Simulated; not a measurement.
A first try at a geometry optimisation of C2H5FS2Si, SMILES F[SiH]1SCCS1, using the program through its Python package.

The cells in order, each with its output:

**Cell 1**
```python
import dft
import numpy as np
```

**Cell 2**
```python
mol = (
    dft.Crystal.molecule()
    .atom("F", (2.5587, -0.4389, 1.5134))
    .atom("Si", (1.6371, 0.4006, 0.3781))
    .atom("S", (0.9419, -0.9384, -1.1325))
    .atom("C", (-0.7379, -0.9214, -0.424))
    .atom("C", (-1.1635, 0.4994, -0.0516))
    .atom("S", (-0.1328, 1.1607, 1.2991))
    .atom("H", (2.419, 1.4905, -0.2236))
    .atom("H", (-0.7712, -1.5768, 0.4729))
    .atom("H", (-1.4422, -1.3301, -1.1786))
    .atom("H", (-2.2213, 0.4896, 0.2854))
    .atom("H", (-1.0877, 1.1648, -0.9385))
)
```

**Cell 3**
```python
setup = (
    mol.calculation()
    .basis("def2-SVP")
    .functional("b3lyp", dispersion="d3bj")
)
symbols = [site.symbol for site in mol.cartesian_sites]
start = np.array([site.position_ang for site in mol.cartesian_sites], dtype=float)
def progress(event):
    if event["event"] == "relax_step":
        row = event["data"]
        print(f"step {row['step']:3d}  E = {row['lagrangian_ev']:.6f} eV  max force {row['allowed_force_max_ev_ang']:.4f} eV/A")
```
Output:
```text
Traceback (most recent call last):
  File "<cell 3>", line 3, in <module>
    .basis("def2-SVP")
     ~~~~~^^^^^^^^^^^^
  ...
dft.errors.InputError: .basis: cutoff (an energy: a number in eV, or e.g. 30 * az.Ry) is a number, got 'def2-SVP'
```

What is wrong, and how is it mended?

The fault: the basis name must go under gaussian=. The cap on steps that the faulty run carried goes too. The change:

```diff
--- before
+++ after
@@
     mol.calculation()
-    .basis("def2-SVP")
+    .basis(gaussian="def2-SVP")
     .functional("b3lyp", dispersion="d3bj")
@@
 # %%
-r = setup.relax(force_tolerance=0.02, max_steps=30).session().plan().execute(on_event=progress).report
+r = setup.relax(force_tolerance=0.02).session().plan().execute(on_event=progress).report
 end = np.array(r["positions_ang"])
```

Run as a notebook:

(earlier cells as before)

```python
setup = (
    mol.calculation()
    .basis(gaussian="def2-SVP")
    .functional("b3lyp", dispersion="d3bj")
)
symbols = [site.symbol for site in mol.cartesian_sites]
start = np.array([site.position_ang for site in mol.cartesian_sites], dtype=float)
def progress(event):
    if event["event"] == "relax_step":
        row = event["data"]
        print(f"step {row['step']:3d}  E = {row['lagrangian_ev']:.6f} eV  max force {row['allowed_force_max_ev_ang']:.4f} eV/A")
```

```python
r = setup.relax(force_tolerance=0.02).session().plan().execute(on_event=progress).report
end = np.array(r["positions_ang"])
```

    step   1  E = -34412.742320 eV  max force 1.1025 eV/A
    step   2  E = -34412.875547 eV  max force 0.7914 eV/A
    step   3  E = -34412.921295 eV  max force 0.3020 eV/A
    step   4  E = -34412.929249 eV  max force 0.0795 eV/A
    step   5  E = -34412.916869 eV  max force 0.3090 eV/A
    step   6  E = -34412.937065 eV  max force 0.0555 eV/A
    step   7  E = -34412.937851 eV  max force 0.0109 eV/A

```python
for key in ("converged", "free_energy_ev", "reference_energy_ev", "n_frozen", "n_occupied", "n_virtual"):
    print(f"{key:22s} {r[key]}")
```

    converged              True
    free_energy_ev         -34412.93809670509
    reference_energy_ev    -34412.26703574392
    n_frozen               0
    n_occupied             [36, 36]
    n_virtual              [85, 85]

```python
print("bond        before    after (A)")
for i, j in [(0, 1), (1, 2), (1, 5), (1, 6), (2, 3), (3, 4), (3, 7), (3, 8), (4, 5), (4, 9), (4, 10)]:
    d0, d1 = (np.linalg.norm(xyz[i] - xyz[j]) for xyz in (start, end))
    print(f"{symbols[i]}{i}-{symbols[j]}{j}".ljust(10), f"{d0:8.4f} {d1:8.4f}")
with open("c2h5fs2si_opt.xyz", "w") as handle:
    handle.write(f"{len(symbols)}\nrelaxed C2H5FS2Si\n")
    handle.writelines(f"{s:2s} {x:11.6f} {y:11.6f} {z:11.6f}\n" for s, (x, y, z) in zip(symbols, end))
```

    bond        before    after (A)
    F0-Si1       1.6861   1.6285
    Si1-S2       2.1350   2.1358
    Si1-S5       2.1351   2.1435
    Si1-H6       1.4701   1.4792
    S2-C3        1.8232   1.8519
    C3-C4        1.5292   1.5198
    C3-H7        1.1113   1.0998
    C3-H8        1.1102   1.1005
    C4-S5        1.8232   1.8524
    C4-H9        1.1102   1.1009
    C4-H10       1.1113   1.0997

It writes `c2h5fs2si_opt.xyz`:
```text
11
relaxed C2H5FS2Si
F     2.478658   -0.376171    1.567733
Si    1.702916    0.418922    0.376944
S     0.944243   -0.861924   -1.154580
C    -0.765238   -0.915954   -0.444545
C    -1.238434    0.473189   -0.049373
S    -0.094643    1.283431    1.161734
H     2.702599    1.369604   -0.156866
H    -0.778865   -1.600924    0.415835
H    -1.406156   -1.333130   -1.235939
H    -2.217057    0.421368    0.452248
H    -1.327924    1.121589   -0.933091
```

Caveats:
- Total energies depend on the basis set; only differences at equal settings carry meaning.
- The end point is the stationary point reached from this start; no frequency run checks that it is a minimum, and the basis set is modest.
- Total less reference energy is the dispersion correction.
- b3lyp holds the VWN-RPA fit, as in Gaussian; the form of ORCA and Turbomole is b3lyp5.
- The whole script took 68 s on 1 thread of Arm Neoverse V1, with other jobs on the host, peak memory 0.38 GiB.

(Lines on the test bed's own set-up are left out of the output.)
